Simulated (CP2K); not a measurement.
**C3H7BS (SMILES C=CBSC) at PM6**

Aim: the energy difference between two shapes of C3H7BS at PM6, from 2 runs. 

Program for the calculation: CP2K 2026.2.

5 further runs of the same task are left out: 3 that didn't finish, 2 set aside as unsound or not needed.

## 1. Starting point

C3H7BS: 12 atoms, total charge 0, spin state singlet. As SMILES, `C=CBSC`. The coordinates come from a GFN2-xTB relaxation. This is one conformer, not always the lowest.

Bond lengths: C1–C2 1.333 Å, C2–B3 1.545 Å, B3–S4 1.766 Å, S4–C5 1.828 Å, C1–H6 1.079 Å, C1–H7 1.079 Å, C2–H8 1.086 Å, B3–H9 1.170 Å, C5–H10 1.085 Å, C5–H11 1.085 Å, C5–H12 1.086 Å. Some angles: C1–C2–B3 123.9°, C2–B3–S4 118.6°, B3–S4–C5 103.3°, C1–C2–H8 117.2°, B3–C2–H8 118.8°, C2–C1–H6 121.2°, C2–C1–H7 122.8°, C2–B3–H9 122.4°, S4–B3–H9 119.0°, S4–C5–H10 107.3°.

## 2. Energy and gradient at PM6

The input, molecule.xyz:

```xyz
12

C     -1.190740     2.189400     1.098790
C     -1.103690     0.867010     0.958030
B     -0.077820     0.162950     0.042630
S     -0.024750    -1.602270     0.034550
C      1.303210    -1.976160    -1.165310
H     -0.533450     2.853470     0.559910
H     -1.909610     2.662390     1.750280
H     -1.794780     0.259310     1.533800
H      0.669430     0.756350    -0.635070
H      1.572080    -3.019490    -1.034790
H      2.160910    -1.340410    -0.971240
H      0.929220    -1.812560    -2.171580
```

The input, calc.inp:

```
&GLOBAL
 PROJECT_NAME calc
 RUN_TYPE ENERGY_FORCE
 PRINT_LEVEL MEDIUM
&END GLOBAL

&FORCE_EVAL
 METHOD QS
 &DFT
  CHARGE 0
  MULTIPLICITY 1
  ! Quickstep
  &QS
   METHOD PM6
   EPS_DEFAULT 1.0E-10
   &SE
    &COULOMB
     CUTOFF [angstrom] 50
     RC_RANGE [angstrom] 0
    &END COULOMB
    &EXCHANGE
     CUTOFF [angstrom] 50
     RC_RANGE [angstrom] 0
    &END EXCHANGE
   &END SE
  &END QS
  &POISSON
   PERIODIC NONE
   POISSON_SOLVER ANALYTIC
  &END POISSON
  ! SCF settings
  &SCF
   SCF_GUESS ATOMIC
   EPS_SCF 1.0E-07
   MAX_SCF 100
   ADDED_MOS 2
   &DIAGONALIZATION
    ALGORITHM STANDARD
   &END DIAGONALIZATION
   &MIXING
    METHOD DIRECT_P_MIXING
    ALPHA 0.4
   &END MIXING
  &END SCF
  &PRINT
   &MOMENTS
    PERIODIC F
    REFERENCE COM
    MAX_MOMENT 1
   &END MOMENTS
   &MO ON
    ENERGIES T
    OCCUPATION_NUMBERS T
    NDIGITS 6
    &EACH
     QS_SCF 0
    &END EACH
    ADD_LAST NUMERIC
   &END MO
   &HIRSHFELD OFF
   &END HIRSHFELD
  &END PRINT
 &END DFT
 ! atoms, cell and kinds
 &SUBSYS
  ! box in angstrom
  &CELL
   ABC [angstrom] 14.1 15.9 13.9
   PERIODIC NONE
  &END CELL
  &TOPOLOGY
   COORD_FILE_NAME molecule.xyz
   COORD_FILE_FORMAT XYZ
   &CENTER_COORDINATES
   &END CENTER_COORDINATES
  &END TOPOLOGY
 &END SUBSYS
 &PRINT
  &FORCES ON
  &END FORCES
 &END PRINT
&END FORCE_EVAL
```

On the command line:

```console
$ OMP_NUM_THREADS=1 cp2k.psmp -i calc.inp -o calc.out
```

The program printed:

```text
CP2K| version string:                                       CP2K version 2026.2
[...]
 GLOBAL| Method name                                                        CP2K
[...]
 GLOBAL| Run type                                                   ENERGY_FORCE
[...]
                             - Atoms:                                         12
[...]
                             - Spherical basis functions:                     32
[...]
 Number of electrons:                                                         28
[...]
     1 P_Mix/Diag. 0.40E+00    0.0     0.79399327       -18.0520827193 -1.81E+01
[...]
    26 DIIS/Diag.  0.72E-07    0.0     0.00000005       -25.4373635053 -4.97E-14
  *** SCF run converged in    26 steps ***
  Core-core repulsion energy [eV]:                           1766.04886081497943
  Core Hamiltonian energy [eV]:                             -1068.67014767565138
  Two-electron integral energy [eV]:                        -2779.12915155946803
  Electronic energy [eV]:                                   -2458.23472345538585
  Total energy [eV]:                                         -692.18586264040607
  Atomic reference energy [eV]:                               692.42400249194247
  Heat of formation [kcal/mol]:                                 5.49163587213979
[...]
 SE_DIPOLE| Moment [Debye]         -0.84331742      -0.47975230       0.73760769
 SE_DIPOLE| Derivative [a.u.]       0.00000000       0.00000000       0.00000000
 ENERGY| Total FORCE_EVAL ( QS ) energy [hartree]            -25.437363505260763
 FORCES| Atomic forces [hartree/bohr]
 FORCES|   Atom     x               y               z               |f|
 FORCES|      1  8.22186760E-03 -6.27165685E-03 -7.38797953E-03   1.27088563E-02
 FORCES|      2 -8.02739603E-03 -1.65593776E-03  7.63838808E-03   1.12038471E-02
 FORCES|      3 -2.69911666E-03 -2.60479704E-03  2.93724308E-03   4.76419933E-03
 FORCES|      4  4.01833424E-04  1.72666659E-03 -4.67393515E-04   1.83338602E-03
 FORCES|      5 -1.32328012E-02  5.56888686E-03  1.09490361E-02   1.80554956E-02
 FORCES|      6 -2.24908467E-04  5.58351938E-03  3.86725640E-04   5.60141314E-03
 FORCES|      7  6.14250989E-05  2.72737497E-03 -4.55824554E-05   2.72844737E-03
 FORCES|      8 -3.59794975E-04 -7.53224298E-03 -3.52616720E-04   7.54907115E-03
 FORCES|      9  5.52907036E-03  7.01466266E-03 -5.36053745E-03   1.04168840E-02
 FORCES|     10  2.99638420E-03 -4.89822246E-03 -8.39980955E-04   5.80314307E-03
 FORCES|     11  5.97574687E-03  6.83349896E-04 -1.92050599E-03   6.31386260E-03
 FORCES|     12  1.35768974E-03 -3.41603278E-04 -5.53679631E-03   5.71105311E-03
 FORCES| Sum    -4.44089210E-16  8.60422844E-16  2.91433544E-16
[...]
```

Wall time 0.28 s (1 thread of Arm Neoverse V1, shared host).

## 3. The distorted shape, same level

The input, molecule.xyz:

```xyz
12

C     -1.177384     2.205869     1.077552
C     -1.112202     0.866590     0.945884
B     -0.106316     0.179912     0.046833
S      0.006939    -1.623193     0.002689
C      1.313328    -1.993977    -1.140074
H     -0.531157     2.849602     0.561788
H     -1.894039     2.688104     1.785664
H     -1.787247     0.230214     1.500789
H      0.630754     0.725339    -0.623921
H      1.558394    -3.034579    -1.021338
H      2.135711    -1.325132    -0.995318
H      0.941313    -1.826690    -2.195385
```

The input, job.inp:

```
&GLOBAL
  PROJECT_NAME job
  RUN_TYPE ENERGY_FORCE
  PRINT_LEVEL MEDIUM
&END GLOBAL
&FORCE_EVAL
  METHOD QS
  &DFT
    &QS
      METHOD PM6
      EPS_DEFAULT 1.0E-10
      &SE
        &COULOMB
          CUTOFF [angstrom] 50
          RC_RANGE [angstrom] 0
        &END COULOMB
        &EXCHANGE
          CUTOFF [angstrom] 50
          RC_RANGE [angstrom] 0
        &END EXCHANGE
      &END SE
    &END QS
    &POISSON
      PERIODIC NONE
      POISSON_SOLVER ANALYTIC
    &END POISSON
    &SCF
      SCF_GUESS ATOMIC
      EPS_SCF 1.0E-07
      MAX_SCF 100
      ADDED_MOS 2
      &DIAGONALIZATION
        ALGORITHM STANDARD
      &END DIAGONALIZATION
      &MIXING
        METHOD DIRECT_P_MIXING
        ALPHA 0.4
      &END MIXING
    &END SCF
    &PRINT
      &MOMENTS
        PERIODIC F
        REFERENCE COM
        MAX_MOMENT 1
      &END MOMENTS
      &MO ON
        ENERGIES T
        OCCUPATION_NUMBERS T
        NDIGITS 6
        &EACH
          QS_SCF 0
        &END EACH
        ADD_LAST NUMERIC
      &END MO
      &HIRSHFELD OFF
      &END HIRSHFELD
    &END PRINT
  &END DFT
  &SUBSYS
    &CELL
      ABC 14 15.9 14
      PERIODIC NONE
    &END CELL
    &TOPOLOGY
      COORD_FILE_NAME molecule.xyz
      COORD_FILE_FORMAT XYZ
      &CENTER_COORDINATES
      &END CENTER_COORDINATES
    &END TOPOLOGY
  &END SUBSYS
  &PRINT
    &FORCES ON
    &END FORCES
  &END PRINT
&END FORCE_EVAL
```

On the command line:

```console
$ OMP_NUM_THREADS=1 cp2k.psmp -i job.inp > job.out 2>&1
```

The program printed:

```text
CP2K| version string:                                       CP2K version 2026.2
[...]
 GLOBAL| Method name                                                        CP2K
[...]
 GLOBAL| Run type                                                   ENERGY_FORCE
[...]
                             - Atoms:                                         12
[...]
                             - Spherical basis functions:                     32
[...]
 Number of electrons:                                                         28
[...]
     1 P_Mix/Diag. 0.40E+00    0.0     0.78727111       -18.0387760488 -1.80E+01
[...]
    26 DIIS/Diag.  0.80E-07    0.0     0.00000007       -25.4312563717  2.13E-14
  *** SCF run converged in    26 steps ***
  Core-core repulsion energy [eV]:                           1766.96801004904728
  Core Hamiltonian energy [eV]:                             -1069.54474952787837
  Two-electron integral energy [eV]:                        -2778.88587921354474
  Electronic energy [eV]:                                   -2458.98768913465074
  Total energy [eV]:                                         -692.01967908560334
  Atomic reference energy [eV]:                               692.42400249194247
  Heat of formation [kcal/mol]:                                 9.32391999017217
[...]
 SE_DIPOLE| Moment [Debye]         -0.69460844      -0.94068148       0.71567681
 SE_DIPOLE| Derivative [a.u.]       0.00000000       0.00000000       0.00000000
 ENERGY| Total FORCE_EVAL ( QS ) energy [hartree]            -25.431256371728765
 FORCES| Atomic forces [hartree/bohr]
 FORCES|   Atom     x               y               z               |f|
 FORCES|      1 -1.10850142E-02 -2.71848559E-02  1.39813290E-02   3.25172491E-02
 FORCES|      2 -1.75263314E-02  2.08863334E-02  1.55850551E-02   3.14054956E-02
 FORCES|      3  1.83098757E-03 -3.44400793E-02 -5.40329183E-04   3.44929490E-02
 FORCES|      4 -2.06976926E-02  1.70131625E-02  1.80224228E-02   3.22900898E-02
 FORCES|      5 -1.66589288E-02  1.06477433E-02 -2.31013425E-02   3.04066830E-02
 FORCES|      6  7.83814245E-03  1.40581556E-02 -7.29771677E-03   1.76727158E-02
 FORCES|      7  1.00174377E-02 -5.09870862E-03 -1.22014299E-02   1.65897793E-02
 FORCES|      8 -3.29231791E-03 -3.36266337E-03  2.67191078E-03   5.41165126E-03
 FORCES|      9  1.91598362E-02  1.92011612E-02 -1.78924468E-02   3.24949775E-02
 FORCES|     10  7.93007622E-03 -9.05457671E-03 -3.78139139E-04   1.20421949E-02
 FORCES|     11  1.57621336E-02  2.04632608E-03  3.94886532E-04   1.58993157E-02
 FORCES|     12  6.72167116E-03 -4.71199816E-03  1.07558000E-02   1.35303741E-02
 FORCES| Sum    -1.90819582E-16 -5.13478149E-16 -6.52256027E-16
[...]
```

Wall time 0.3 s (1 thread of Arm Neoverse V1, shared host).

## 4. What came out

Level: PM6.

```
                                                  quantity         value
                                 first shape: total energy  -25.43736 Eh
                                first shape: dipole moment        1.22 D
                                  first shape: HOMO energy      -9.17 eV
                                  first shape: LUMO energy      -0.43 eV
                                first shape: HOMO–LUMO gap       8.74 eV
    first shape: heat of formation at this unrelaxed shape  5.5 kcal/mol
                     first shape: largest force on an atom    0.928 eV/Å
                             distorted shape: total energy  -25.43126 Eh
                            distorted shape: dipole moment        1.37 D
                              distorted shape: HOMO energy      -8.98 eV
                              distorted shape: LUMO energy      -0.51 eV
                            distorted shape: HOMO–LUMO gap       8.47 eV
distorted shape: heat of formation at this unrelaxed shape  9.3 kcal/mol
                 distorted shape: largest force on an atom    1.774 eV/Å
                    energy change with the atoms displaced      0.166 eV
```

In words: With the atoms displaced the energy rises by 0.17 eV (3.8 kcal/mol). The first shape isn't relaxed at this level, so the change isn't measured from a minimum. The largest force (first shape) is 0.93 eV/Å: the shape isn't a stationary point for this species at this level.
